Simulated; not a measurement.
# CH₆N₂SiZn: geometry optimisation

The task: find the minimum of CH₆N₂SiZn nearest to the start.

Program: an electronic-structure code. Level of theory: RKS PBE-D4/def2-SVP. These are calculated values, not measurements.

**1. Where the work starts**

SMILES `[NH2][Zn][N]1C[SiH2]1`, 11 atoms, charge 0, spin multiplicity 1.

Atoms are counted from 1 here; the program's logs count them from 0.

Bond lengths: N1–Zn2 1.829 Å, N1–H6 1.029 Å, N1–H7 1.029 Å, Zn2–N3 1.814 Å, N3–C4 1.483 Å, N3–Si5 1.731 Å, C4–Si5 1.866 Å, C4–H8 1.112 Å, C4–H9 1.112 Å, Si5–H10 1.502 Å, Si5–H11 1.502 Å. Angles: Zn2–N1–H6 113.7°, Zn2–N1–H7 113.7°, H6–N1–H7 105.7°, N1–Zn2–N3 175.1°, Zn2–N3–C4 136.8°, Zn2–N3–Si5 152.7°, C4–N3–Si5 70.5°, N3–C4–Si5 61.0°, N3–C4–H8 117.2°, N3–C4–H9 117.2°, Si5–C4–H8 120.3°, Si5–C4–H9 120.4°, H8–C4–H9 111.8°, N3–Si5–C4 48.5°, N3–Si5–H10 120.0°, N3–Si5–H11 120.0°, C4–Si5–H10 121.4°, C4–Si5–H11 121.4° and more.

Geometry (Å):

```
N    -0.1375    3.2008    0.3893
Zn    0.0025    1.3962    0.1281
N     0.0149   -0.4102   -0.0435
C    -0.8131   -1.5466    0.4291
Si    0.6717   -1.8939   -0.6459
H     0.6781    3.6149    0.8607
H    -0.2575    3.7369   -0.4810
H    -1.8408   -1.6349    0.0131
H    -0.7859   -1.7775    1.5167
H     0.5209   -2.2468   -2.0981
H     1.9467   -2.4388   -0.0685
```

**2. Relaxation**

File input.yaml:

```yaml
crystal:
  periodic: [false, false, false]
  atoms:
    - { symbol: "N", position_ang: [-0.137489, 3.200764, 0.389337] }
    - { symbol: Zn, position_ang: [0.002516, 1.396158, 0.128051] }
    - { symbol: "N", position_ang: [0.014933, -0.410167, -0.0435] }
    - { symbol: C, position_ang: [-0.813119, -1.546625, 0.429102] }
    - { symbol: Si, position_ang: [0.671654, -1.893887, -0.645906] }
    - { symbol: H, position_ang: [0.678098, 3.614884, 0.860667] }
    - { symbol: H, position_ang: [-0.257506, 3.736896, -0.481002] }
    - { symbol: H, position_ang: [-1.840806, -1.634863, 0.013131] }
    - { symbol: H, position_ang: [-0.785878, -1.777537, 1.516679] }
    - { symbol: H, position_ang: [0.520935, -2.246778, -2.09806] }
    - { symbol: H, position_ang: [1.946661, -2.438844, -0.06849] }
basis:
  gaussian: { orbitals: def2-SVP }
hamiltonian:
  xc: pbe
  dispersion: d4
output:
  forces: true
relax:
  f_tol: 0.003
  max_steps: 120
```

Run with:

```sh
dft run input.yaml --threads 1 --pin off --max-ram 2560MiB --backend cpu --events-out ev --progress --plain --runs-dir out
```

Output, cut to the lines that bear on the results:

```text
Warning: RAYON_NUM_THREADS=1 ignored (pool sized by the plan → 1); use --threads N
[...]
Functional definition: PBE
[...]
1404 factors; their error is unknown
[...]
mean field -60382.19177835 eV, -2219.0046193347 hartree, gradient 3.0e-5 eV, S^2 0.000000; 0 other end points of the search recorded, 0 dependent functions left out
[...]
reference -60382.19182729 eV, -2219.0046211334 hartree; 35, 35 occupied and 86, 86 virtual orbitals, 1404 factors
relax step   1: F+E_penalty+E_count = -60382.41986723 eV  Δ(F+E_penalty+E_count) = +0.000e0 eV  max|allowed force component| = 2.341e-2 eV/Å  Δτ_max = 0.0000 Å  (29 SCF iters, accepted)
[...]
relax step   3: F+E_penalty+E_count = -60382.41993017 eV  Δ(F+E_penalty+E_count) = -5.537e-6 eV  max|allowed force component| = 4.887e-3 eV/Å  Δτ_max = 0.0005 Å  (22 SCF iters, accepted)
[...]
relax step   4: F+E_penalty+E_count = -60382.41993310 eV  Δ(F+E_penalty+E_count) = -2.932e-6 eV  max|allowed force component| = 1.679e-3 eV/Å  Δτ_max = 0.0007 Å  (23 SCF iters, accepted)
1404 factors; their error is unknown
mean field -60382.19182219 eV, -2219.0046209457 hartree, gradient 6.6e-6 eV, S^2 0.000000; 1 other end points of the search recorded, 0 dependent functions left out
[...]
reference -60382.19187114 eV, -2219.0046227446 hartree; 35, 35 occupied and 86, 86 virtual orbitals, 1404 factors
Total energy: -60382.41998205 eV, -2219.0130056661 hartree
Atom 0 at    -0.136312     3.200934     0.388894 Å, force     0.001679    -0.001228    -0.000617 eV/Å
Atom 1 at     0.002284     1.396680     0.128333 Å, force    -0.000668     0.000517     0.000356 eV/Å
Atom 2 at     0.014995    -0.409553    -0.043311 Å, force     0.000626     0.000609    -0.000108 eV/Å
Atom 3 at    -0.813128    -1.545512     0.429120 Å, force     0.000133     0.000623    -0.000081 eV/Å
Atom 4 at     0.671006    -1.893367    -0.645271 Å, force     0.000596    -0.000091    -0.000558 eV/Å
Atom 5 at     0.679070     3.615665     0.859795 Å, force    -0.000751     0.000235     0.000153 eV/Å
Atom 6 at    -0.258422     3.737270    -0.480584 Å, force    -0.000481     0.000528     0.000124 eV/Å
Atom 7 at    -1.839887    -1.637189     0.012506 Å, force    -0.001150    -0.000345    -0.000263 eV/Å
Atom 8 at    -0.785610    -1.780034     1.515594 Å, force    -0.000132    -0.000465     0.001074 eV/Å
Atom 9 at     0.520474    -2.246129    -2.097292 Å, force    -0.000033    -0.000139    -0.000217 eV/Å
Atom 10 at     1.945529    -2.438764    -0.067776 Å, force     0.000181    -0.000244     0.000137 eV/Å
Dipole moment:     0.202299     0.170071    -0.127050 e Å
```

Run time: 81 s. Hardware: 1 thread of Intel Xeon at 2.50GHz (Skylake/Cascade Lake), shared host; peak memory 0.17 GiB.

Step by step:

| step | energy from step 1 (eV) | largest force component (eV/Å) |
| --- | --- | --- |
| 1 | 0.0000 | 0.0234 |
| 2 | -0.0001 | 0.0098 |
| 3 | -0.0001 | 0.0049 |
| 4 | -0.0001 | 0.0017 |

Distances of close pairs at the start and the end, largest changes first:

| bond | before (Å) | after (Å) | change (Å) |
| --- | --- | --- | --- |
| C4–Si5 | 1.866 | 1.865 | -0.001 |
| N1–Zn2 | 1.829 | 1.828 | -0.001 |
| N3–C4 | 1.483 | 1.483 | -0.000 |
| N1–H7 | 1.029 | 1.029 | -0.000 |
| N3–Si5 | 1.731 | 1.730 | -0.000 |
| C4–H8 | 1.112 | 1.112 | -0.000 |
| C4–H9 | 1.112 | 1.112 | -0.000 |
| Si5–H11 | 1.502 | 1.502 | -0.000 |

**3. Results**

| quantity | value |
| --- | --- |
| energy gained | 0.0001 eV |
| root mean square move | 0.002 Å |
| dipole moment | 1.41 D |

What this shows: Bond lengths: N1–Zn2 1.828 Å, N1–H6 1.029 Å, N1–H7 1.029 Å, Zn2–N3 1.814 Å, N3–C4 1.483 Å, N3–Si5 1.730 Å, C4–Si5 1.865 Å, C4–H8 1.112 Å, C4–H9 1.112 Å, Si5–H10 1.502 Å, Si5–H11 1.502 Å. Angles: Zn2–N1–H6 113.8°, Zn2–N1–H7 113.8°, H6–N1–H7 105.7°, N1–Zn2–N3 175.2°, Zn2–N3–C4 136.8°, Zn2–N3–Si5 152.8°, C4–N3–Si5 70.5°, N3–C4–Si5 61.0°, N3–C4–H8 117.4°, N3–C4–H9 117.3°, Si5–C4–H8 120.2°, Si5–C4–H9 120.3°, H8–C4–H9 111.8°, N3–Si5–C4 48.5°, N3–Si5–H10 120.0°, N3–Si5–H11 120.0°, C4–Si5–H10 121.4°, C4–Si5–H11 121.4° and more. No frequencies were computed here.
